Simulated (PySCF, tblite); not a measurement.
**C₅H₁₃BGaN: geometry, infrared bands and NMR shifts**

Aim: predict the infrared bands and NMR shifts of C₅H₁₃BGaN (`B[C](=C)[Ga@@H-]([NH3+])[CH2]C=C`).

The runs use tblite 0.8.0 and PySCF 2.14.0, with density-fitted response routines of our own; the level of theory stands in each step. All values are computed, except where a source is named. Atoms are numbered from 0 throughout.

**1. The molecule as given**

21 atoms, charge 0, multiplicity 1; geometry from: force field or distance geometry start.

Bonds of the start (Å): B0–C1 1.57, C1–C2 1.33, C1–Ga3 1.99, Ga3–N4 1.91, Ga3–C5 2.01, C5–C6 1.50, C6–C7 1.34, B0–H8 1.18, B0–H9 1.19, C2–H10 1.09, C2–H11 1.09, Ga3–H12 1.60, N4–H13 1.04, N4–H14 1.05, N4–H15 1.05, C5–H16 1.11, C5–H17 1.11, C6–H18 1.08, C7–H19 1.09, C7–H20 1.08.

**2. Relaxing the molecule with GFN2-xTB**

What the job is given:

```
{"job": {"kind": "relax", "xc": "GFN2-xTB", "basis": "xTB"}, "charge": 0, "multiplicity": 1}
B     -1.459500     0.154300     1.857900
C     -1.562500    -0.407700     0.390300
C     -2.293300    -1.490700     0.130100
Ga    -0.481900     0.440500    -1.045000
N     -0.029000     2.225700    -0.549000
C      1.189500    -0.629500    -1.344600
C      2.202400    -0.382800    -0.261200
C      2.051800    -0.884000     0.974500
H     -0.767600     1.078300     2.097800
H     -2.082800    -0.345700     2.741900
H     -2.886900    -1.983800     0.898100
H     -2.344200    -1.892000    -0.879100
H     -1.347900     0.453000    -2.385600
H      0.674900     2.224100     0.217200
H      0.378800     2.728500    -1.379000
H     -0.886200     2.739600    -0.232100
H      0.950200    -1.706900    -1.402300
H      1.617600    -0.311400    -2.315300
H      3.093800     0.192000    -0.479500
H      1.180500    -1.485100     1.228800
H      2.793500    -0.699500     1.735800
```

The run is started by

```console
OMP_NUM_THREADS=1 python probes_run.py task.json out
```

This one command runs all jobs of the session in turn.

Output:

```text
step      E/eV     max force
  0    -613.38091    2.476
  1    -613.57396    1.744
  2    -613.68064    0.939
  3    -613.73524    0.585
  4    -613.78808    0.407
  5    -613.80687    0.323
  6    -613.82986    0.394
  7    -613.84746    0.383
  8    -613.85893    0.249
  9    -613.86706    0.210
 10    -613.87363    0.202
 11    -613.87830    0.157
 12    -613.88173    0.157
 13    -613.88445    0.109
 14    -613.88651    0.101
 15    -613.88859    0.112
 16    -613.89137    0.142
 17    -613.89458    0.122
 18    -613.89714    0.108
 19    -613.89874    0.101
 20    -613.90009    0.096
 21    -613.90190    0.098
 22    -613.90390    0.094
 23    -613.90531    0.083
 24    -613.90614    0.058
 25    -613.90693    0.069
 26    -613.90794    0.094
 27    -613.90910    0.094
 28    -613.91028    0.075
 29    -613.91155    0.081
 30    -613.91317    0.112
 31    -613.91518    0.102
 32    -613.91693    0.084
 33    -613.91800    0.069
 34    -613.91887    0.069
 35    -613.91980    0.083
 36    -613.92078    0.075
 37    -613.92177    0.079
 38    -613.92268    0.070
 39    -613.92361    0.072
 40    -613.92460    0.080
 41    -613.92551    0.060
 42    -613.92623    0.052
 43    -613.92695    0.057
 44    -613.92781    0.069
 45    -613.92875    0.076
 46    -613.92976    0.070
 47    -613.93080    0.068
 48    -613.93178    0.072
 49    -613.93260    0.074
 50    -613.93326    0.080
 51    -613.93380    0.060
 52    -613.93454    0.062
 53    -613.93520    0.063
 54    -613.93604    0.066
 55    -613.93684    0.069
 56    -613.93786    0.073
 57    -613.93914    0.094
 58    -613.94071    0.112
 59    -613.94228    0.092
 60    -613.94386    0.102
 61    -613.94554    0.119
 62    -613.94716    0.134
 63    -613.94847    0.133
 64    -613.95006    0.100
 65    -613.95203    0.100
 66    -613.95398    0.093
 67    -613.95651    0.156
 68    -613.95980    0.192
 69    -613.96337    0.208
 70    -613.95930    0.513
 71    -613.97035    0.136
 72    -613.97386    0.112
 73    -613.98068    0.174
 74    -613.98370    0.160
 75    -613.99064    0.168
 76    -614.00301    0.332
 77    -614.00734    0.431
 78    -614.01416    0.388
 79    -614.02616    0.190
 80    -614.03543    0.192
 81    -614.05512    0.308
 82    -614.06153    0.302
 83    -614.07666    0.210
 84    -614.09073    0.257
 85    -614.09683    0.145
 86    -614.10190    0.159
 87    -614.10594    0.144
 88    -614.11386    0.150
 89    -614.11716    0.143
 90    -614.11994    0.133
 91    -614.12220    0.106
 92    -614.12421    0.116
 93    -614.12632    0.116
 94    -614.12854    0.109
 95    -614.13041    0.101
 96    -614.13233    0.088
 97    -614.13358    0.079
 98    -614.13433    0.053
 99    -614.13476    0.047
100    -614.13505    0.039
101    -614.13532    0.035
102    -614.13565    0.049
103    -614.13606    0.055
104    -614.13652    0.045
105    -614.13696    0.052
106    -614.13737    0.063
107    -614.13786    0.066
108    -614.13850    0.065
109    -614.13928    0.071
110    -614.14006    0.075
111    -614.14072    0.061
112    -614.14124    0.046
113    -614.14165    0.042
114    -614.14202    0.067
115    -614.14240    0.060
116    -614.14287    0.054
117    -614.14344    0.060
118    -614.14404    0.058
119    -614.14463    0.060
120    -614.14521    0.072
121    -614.14573    0.055
122    -614.14614    0.037
123    -614.14639    0.035
124    -614.14654    0.034
125    -614.14671    0.032
126    -614.14697    0.044
127    -614.14738    0.059
128    -614.14791    0.058
129    -614.14840    0.042
130    -614.14869    0.043
131    -614.14891    0.041
132    -614.14914    0.036
133    -614.14945    0.039
134    -614.14975    0.042
135    -614.15008    0.037
136    -614.15043    0.051
137    -614.15087    0.066
138    -614.15148    0.073
139    -614.15230    0.077
140    -614.15324    0.075
141    -614.15406    0.059
142    -614.15462    0.049
143    -614.15506    0.056
144    -614.15554    0.063
145    -614.15606    0.053
146    -614.15651    0.039
147    -614.15685    0.053
148    -614.15712    0.039
149    -614.15742    0.037
150    -614.15789    0.050
151    -614.15830    0.050
152    -614.15865    0.044
153    -614.15899    0.040
154    -614.15941    0.054
155    -614.16013    0.066
156    -614.16111    0.100
157    -614.16239    0.100
158    -614.16401    0.128
159    -614.16629    0.136
160    -614.16520    0.312
161    -614.17030    0.107
162    -614.17214    0.082
163    -614.17473    0.089
164    -614.17601    0.157
165    -614.17695    0.082
166    -614.17789    0.070
167    -614.17837    0.165
168    -614.17999    0.080
169    -614.18082    0.066
170    -614.18177    0.072
171    -614.18272    0.078
172    -614.18434    0.091
173    -614.18574    0.116
174    -614.18678    0.105
175    -614.18787    0.073
176    -614.18895    0.056
177    -614.18943    0.042
178    -614.18972    0.051
179    -614.19002    0.042
180    -614.19039    0.027
181    -614.19068    0.038
182    -614.19088    0.050
183    -614.19110    0.056
184    -614.19134    0.059
185    -614.19161    0.047
186    -614.19188    0.032
187    -614.19211    0.035
188    -614.19233    0.050
189    -614.19259    0.050
190    -614.19297    0.096
191    -614.19354    0.077
192    -614.19417    0.069
193    -614.19447    0.048
194    -614.19475    0.038
195    -614.19496    0.031
196    -614.19515    0.028
197    -614.19532    0.025
198    -614.19548    0.026
199    -614.19562    0.022
200    -614.19575    0.029
201    -614.19589    0.025
202    -614.19604    0.023
203    -614.19621    0.026
204    -614.19637    0.028
205    -614.19653    0.029
206    -614.19673    0.032
207    -614.19696    0.037
208    -614.19719    0.029
209    -614.19736    0.027
210    -614.19749    0.023
211    -614.19760    0.034
212    -614.19772    0.028
213    -614.19785    0.028
214    -614.19795    0.031
215    -614.19805    0.024
216    -614.19814    0.020
217    -614.19824    0.021
218    -614.19833    0.029
219    -614.19842    0.036
220    -614.19853    0.028
221    -614.19864    0.019
222    -614.19875    0.024
223    -614.19884    0.021
224    -614.19893    0.021
225    -614.19901    0.015
226    -614.19909    0.018
227    -614.19915    0.018
228    -614.19922    0.019
229    -614.19928    0.016
230    -614.19933    0.013
231    -614.19937    0.013
232    -614.19940    0.014
233    -614.19943    0.012
234    -614.19945    0.011
235    -614.19947    0.014
236    -614.19949    0.013
237    -614.19951    0.012
238    -614.19953    0.010
```

Hardware: 1 thread of Arm Neoverse N1, shared host.

Relaxation path: (not every step is listed)

```csv
step,energy from step 0 (eV),largest force (eV/Å)
0,0.0000,2.4758
1,-0.1931,1.7440
2,-0.2997,0.9386
3,-0.3543,0.5850
4,-0.4072,0.4067
5,-0.4260,0.3234
6,-0.4490,0.3942
7,-0.4665,0.3826
8,-0.4780,0.2488
30,-0.5323,0.1119
52,-0.5536,0.0616
74,-0.6028,0.1605
96,-0.7514,0.0879
118,-0.7631,0.0576
140,-0.7723,0.0752
162,-0.7912,0.0822
184,-0.8104,0.0586
206,-0.8158,0.0319
228,-0.8183,0.0188
233,-0.8185,0.0121
234,-0.8185,0.0110
235,-0.8186,0.0136
236,-0.8186,0.0131
237,-0.8186,0.0118
238,-0.8186,0.0097
```

Distances of close pairs at the start and the end, largest changes first:

| bond | before (Å) | after (Å) | change (Å) |
| --- | --- | --- | --- |
| Ga3–N4 | 1.907 | 2.252 | +0.345 |
| C1–Ga3 | 1.987 | 2.067 | +0.080 |
| B0–C1 | 1.575 | 1.507 | -0.068 |
| Ga3–C5 | 2.007 | 2.074 | +0.067 |
| N4–H14 | 1.053 | 1.017 | -0.035 |
| N4–H15 | 1.048 | 1.018 | -0.031 |
| C5–C6 | 1.504 | 1.480 | -0.023 |
| N4–H13 | 1.040 | 1.018 | -0.022 |

The next job starts from the end point, and lists it.

**3. Harmonic vibrations with GFN2-xTB**

What the job is given:

```
{"job": {"kind": "ir", "xc": "GFN2-xTB", "basis": "xTB"}, "charge": 0, "multiplicity": 1}
B     -0.914238    -0.683249     1.801660
C     -1.694949    -0.529936     0.522380
C     -2.967013    -0.443556     0.150576
Ga    -0.490124    -0.254296    -1.134182
N     -0.304117     1.965211    -0.799858
C      1.522325    -0.745771    -1.232965
C      2.171286    -0.091282    -0.074783
C      2.300416    -0.637942     1.128184
H     -0.517028     0.275267     2.357553
H     -0.638550    -1.748864     2.205222
H     -3.789207    -0.486553     0.854733
H     -3.255198    -0.342876    -0.897981
H     -1.401474    -0.110603    -2.438661
H      0.126941     2.086336     0.114476
H      0.227420     2.499124    -1.483637
H     -1.245803     2.348747    -0.755797
H      1.631170    -1.833640    -1.170627
H      1.961430    -0.411270    -2.178511
H      2.530830     0.922374    -0.238789
H      1.977883    -1.647845     1.321124
H      2.759081    -0.112431     1.949410
```

Output:

```text
mode    cm-1     km/mol
  1      17.5      1.17
  2      38.4      2.08
  3      64.3      2.23
  4      76.6      7.19
  5      99.7      2.42
  6     102.9      0.12
  7     117.6      2.17
  8     170.0      0.66
  9     190.6      1.03
 10     245.1     34.63
 11     249.2      3.83
 12     270.7      0.53
 13     308.2      5.04
 14     352.8     36.51
 15     370.4     44.54
 16     402.3      7.52
 17     417.3      8.96
 18     467.8     79.29
 19     509.4    146.91
 20     555.4    145.22
 21     639.0     33.90
 22     648.7     40.80
 23     663.4    109.40
 24     801.7    123.61
 25     844.2      1.20
 26     852.7     18.40
 27     889.2     41.45
 28     939.7     17.51
 29     947.0      6.19
 30    1004.4     15.84
 31    1016.1     24.88
 32    1057.9     22.14
 33    1077.1     27.62
 34    1176.9      1.89
 35    1180.3     89.40
 36    1193.2    242.93
 37    1294.9      3.88
 38    1404.2      0.86
 39    1423.4     61.84
 40    1444.6      2.72
 41    1480.3    350.64
 42    1489.6    109.32
 43    1494.2    232.27
 44    1674.1     12.40
 45    1676.9     52.19
 46    2554.5    149.34
 47    2609.1    135.01
 48    2899.2     36.26
 49    2908.6     44.92
 50    2915.6     28.62
 51    2980.1     83.58
 52    3016.9     95.51
 53    3091.6     22.04
 54    3118.1     59.90
 55    3358.6     30.94
 56    3379.1     10.96
 57    3385.9      6.84
```

Hardware: 1 thread of Arm Neoverse N1, shared host.

Which atoms move in the most intense modes:

| cm⁻¹ | km/mol | atoms |
| --- | --- | --- |
| 509 | 146.9 | H12 71 %, H13 11 % |
| 555 | 145.2 | H12 74 % |
| 802 | 123.6 | H8 36 %, H9 34 %, B0 27 % |
| 1193 | 242.9 | H13 29 %, H15 28 %, H14 26 %, N4 16 % |
| 1480 | 350.6 | H12 68 %, H14 10 % |
| 1494 | 232.3 | H15 46 %, H13 17 %, H14 16 %, H12 15 % |
| 2554 | 149.3 | H8 89 % |
| 2609 | 135.0 | H9 87 % |

**4. NMR shieldings: PBE0/pcSseg-1**

Same as in step 3 but for these lines:

```diff
@@ -1,2 +1,2 @@
-{"job": {"kind": "ir", "xc": "GFN2-xTB", "basis": "xTB"}, "charge": 0, "multiplicity": 1}
+{"job": {"kind": "nmr", "xc": "PBE0", "basis": "pcSseg-1"}, "charge": 0, "multiplicity": 1}
 B     -0.914238    -0.683249     1.801660
```

Method: GIAO PBE0/pcSseg-1 NMR shielding, non-relativistic, gas phase.

Output:

```text
coarse grid: 75752 points
cycle   1  E = -2201.7847289274  dE = -7.413e-02  |g| = 1.053e+00  |ddm| = 4.051e+00
cycle   2  E = -2201.7140975971  dE =  7.063e-02  |g| = 1.241e+00  |ddm| = 1.404e+00
cycle   3  E = -2201.9174054289  dE = -2.033e-01  |g| = 9.994e-02  |ddm| = 9.031e-01
cycle   4  E = -2201.9186232462  dE = -1.218e-03  |g| = 5.260e-02  |ddm| = 1.138e-01
cycle   5  E = -2201.9192972203  dE = -6.740e-04  |g| = 1.323e-02  |ddm| = 4.877e-02
cycle   6  E = -2201.9193426536  dE = -4.543e-05  |g| = 2.836e-03  |ddm| = 1.546e-02
cycle   7  E = -2201.9193445788  dE = -1.925e-06  |g| = 8.469e-04  |ddm| = 3.717e-03
final grid: 161368 points
cycle   8  E = -2201.9192938077  dE = -3.010e-08  |g| = 9.809e-04  |ddm| = 3.058e-03
cycle   9  E = -2201.9192936994  dE =  1.083e-07  |g| = 1.195e-03  |ddm| = 1.871e-03
cycle  10  E = -2201.9192940290  dE = -3.297e-07  |g| = 1.001e-04  |ddm| = 1.069e-03
cycle  11  E = -2201.9192940318  dE = -2.732e-09  |g| = 1.831e-05  |ddm| = 1.012e-04
cycle  12  E = -2201.9192940318  dE = -6.366e-11  |g| = 3.838e-06  |ddm| = 2.058e-05
converged SCF energy = -2201.9192940318

GIAO shielding tensors (ppm)
atom      isotropic    diamagn.    paramagn.     s11        s22        s33       span
  0 B       40.365     195.308    -154.943    -27.813     14.777    134.131    161.944
  1 C       -9.969     266.914    -276.883    -79.623    -48.241     97.958    177.581
  2 C       65.180     251.469    -186.290    -31.711     63.877    163.372    195.083
  3 Ga    1412.461    2639.915   -1227.454   1089.020   1502.112   1646.252    557.232
  4 N      236.850     318.770     -81.921    222.289    231.181    257.079     34.789
  5 C      157.675     253.544     -95.870    137.546    157.323    178.155     40.609
  6 C       39.251     258.723    -219.472    -88.141     44.415    161.480    249.621
  7 C       73.042     255.655    -182.613    -35.466     95.560    159.031    194.497
  8 H       24.823      32.454      -7.631     17.623     26.258     30.587     12.964
  9 H       24.821      31.504      -6.683     18.473     26.077     29.911     11.438
 10 H       25.554      29.265      -3.710     23.754     24.284     28.625      4.870
 11 H       25.765      31.355      -5.589     22.715     23.820     30.760      8.045
 12 H       26.266      30.602      -4.336     20.949     21.337     36.511     15.562
 13 H       29.442      33.542      -4.100     22.984     27.196     38.147     15.163
 14 H       30.158      31.010      -0.852     23.718     25.705     41.051     17.333
 15 H       30.057      31.507      -1.450     23.653     26.605     39.912     16.258
 16 H       29.663      32.039      -2.376     25.930     27.689     35.371      9.441
 17 H       29.974      31.366      -1.393     26.429     27.738     35.754      9.325
 18 H       25.526      33.454      -7.928     22.609     25.449     28.522      5.913
 19 H       26.661      32.802      -6.142     22.380     26.610     30.991      8.611
 20 H       26.706      30.791      -4.085     23.278     26.120     30.721      7.442
```

Wall time 1.9 min (1 thread of Arm Neoverse N1, shared host); peak memory 1 GiB.

Shifts follow as δ = σ(reference) − σ, with reference shieldings (ppm) from runs at the same level and on the same kind of geometry: 1H TMS 31.72, 13C TMS 186.9, 15N NH3 267.7, 11B BF3·OEt2 100.1. The references are single molecules in the gas phase, so shifts against H2O, NH3, PH3, H3PO4 or CFCl3 are not on the usual liquid scales and can be off by tens of ppm. Atoms listed in one row are averaged.

```
        atoms                                     environment  σ (ppm)  δ (ppm)
           C1                 fully substituted alkene carbon    -10.0    196.9
           C6                                       alkene CH     39.3    147.7
           C2                            terminal =CH2 carbon     65.2    121.7
           C7                            terminal =CH2 carbon     73.0    113.9
           C5                    allylic sp3 CH2 bonded to Ga    157.7     29.3
       H8, H9                 hydrogen on a boron bonded to C    24.82     6.90
          H18                        hydrogen on an alkene CH    25.53     6.19
          H10              hydrogen on a terminal =CH2 carbon    25.55     6.16
          H11              hydrogen on a terminal =CH2 carbon    25.77     5.95
          H12               hydrogen on a Ga bonded to 2 C, N    26.27     5.45
          H19              hydrogen on a terminal =CH2 carbon    26.66     5.06
          H20              hydrogen on a terminal =CH2 carbon    26.71     5.01
          H16     hydrogen on an allylic sp3 CH2 bonded to Ga    29.66     2.05
H13, H14, H15  hydrogen on a donor nitrogen of a Lewis adduct    29.89     1.83
          H17     hydrogen on an allylic sp3 CH2 bonded to Ga    29.97     1.74
           B0                          boron bonded to C, 2 H     40.4     59.7
          Ga3                          Ga bonded to 2 C, N, H     1412        –
           N4                donor nitrogen of a Lewis adduct    236.8     30.9
```

Charges from the same density, by scheme (e):

```
atoms  Mulliken    IAO  Hirshfeld  ESP fit
   B0      0.20  -0.03       0.08     0.37
   C1     -0.71  -0.33      -0.17    -0.20
   C2     -0.13  -0.30      -0.12    -0.51
  Ga3      0.77   0.57       0.37     0.58
   N4     -0.49  -0.59      -0.18    -0.59
   C5     -0.49  -0.53      -0.19    -0.61
   C6     -0.27  -0.12      -0.05     0.18
   C7     -0.17  -0.35      -0.12    -0.71
```

Mayer bond orders: B0–C1 1.12, C1–C2 1.94, C1–Ga3 0.66, Ga3–N4 0.29, Ga3–C5 0.78, C5–C6 1.06, C6–C7 1.91.

The fields below are evaluated on a grid from the run's orbitals.

Frontier orbitals at PBE0/pcSseg-1, with the share of their density that lies nearest to each atom:

```
orbital  energy (eV)                          lies on
   HOMO        -6.34        C7 28 %; C5 19 %; C6 14 %
   LUMO        -0.68  B0 43 %; H8, H9 about 13 % each
```

ELF in a plane through or near 6 of the atoms.

Values, 10 rows by 14 columns:
```
0.00 0.00 0.00 0.00 0.00 0.00 0.00 0.00 0.00 0.00 0.00 0.00 0.00 0.00
0.00 0.00 0.00 0.00 0.00 0.00 0.00 0.00 0.00 0.00 0.00 0.00 0.00 0.00
0.00 0.00 0.00 0.00 0.00 0.00 0.00 0.01 0.01 0.04 0.00 0.00 0.00 0.00
0.00 0.00 0.00 0.00 0.02 0.06 0.05 0.16 0.13 0.12 0.01 0.00 0.00 0.00
0.00 0.00 0.01 0.19 0.58 0.68 0.36 0.25 0.13 0.05 0.60 0.50 0.00 0.00
0.00 0.00 0.21 0.69 0.77 0.60 0.07 0.32 0.86 0.76 0.33 0.33 0.02 0.00
0.00 0.00 0.10 0.45 0.71 0.79 0.02 0.23 0.90 0.64 0.69 1.00 0.72 0.00
0.00 0.00 0.00 0.05 0.86 0.75 0.35 1.00 0.73 0.12 0.01 0.38 0.01 0.00
0.00 0.00 0.00 0.00 0.00 0.00 0.54 1.00 0.87 0.01 0.00 0.00 0.00 0.00
0.00 0.00 0.00 0.00 0.00 0.00 0.00 0.00 0.00 0.00 0.00 0.00 0.00 0.00
```
The map spans 12.6 Å across and 10.9 Å up, centred on the molecule. Atoms in the plane (x, y in Å): C1 (1.6, -0.9), C2 (2.9, -0.6), C6 (-2.2, 0.2), H9 (0.4, -2.8), H10 (3.7, -1.3), H19 (-2.2, -1.9).

On the surface of density 0.002 e/bohr³ the electrostatic potential runs from -1.00 V near C2 to 2.28 V near H14.

**5. Results**

```
                                                              quantity                                                           value
                             strongest single infrared mode (GFN2-xTB)                                           1480 cm⁻¹, 351 km/mol
                                          zero-point energy (GFN2-xTB)                                                   99.4 kcal/mol
                                13C shifts against TMS (PBE0/pcSseg-1)                            196.9, 147.7, 121.7, 113.9, 29.3 ppm
1H shifts against TMS (PBE0/pcSseg-1, means over atoms taken as alike)  6.90, 6.19, 6.16, 5.95, 5.45, 5.06, 5.01, 2.05, 1.83, 1.74 ppm
                           11B shifts against BF3·OEt2 (PBE0/pcSseg-1)                                                        59.7 ppm
                                15N shifts against NH3 (PBE0/pcSseg-1)                                                        30.9 ppm
                                      shieldings of Ga (PBE0/pcSseg-1)                                                  Ga3 1412.5 ppm
                                 surface potential, least and greatest                                              -1.00 V and 2.28 V
```

Over 238 steps the energy fell by 0.819 eV; of the close pairs, Ga3–N4 changed most, 1.907 to 2.252 Å. All 57 modes are real, so the xTB geometry is a minimum. The strongest single mode, at 1480 cm⁻¹, moves mainly H12. Unscaled tight-binding wavenumbers are off by several per cent, some by more. Its intensities can rank the bands wrongly. At PBE0/pcSseg-1: The largest span, 557 ppm, is at Ga3, where the paramagnetic term is -1227 ppm. At PBE0/pcSseg-1, counted by nearest atom on the grid, the HOMO lies on C7 28 %; C5 19 %, the LUMO on B0 43 %; H8, H9 about 13 % each. Spin-orbit coupling is left out, which matters for shieldings and couplings at and beside the heavy atoms.
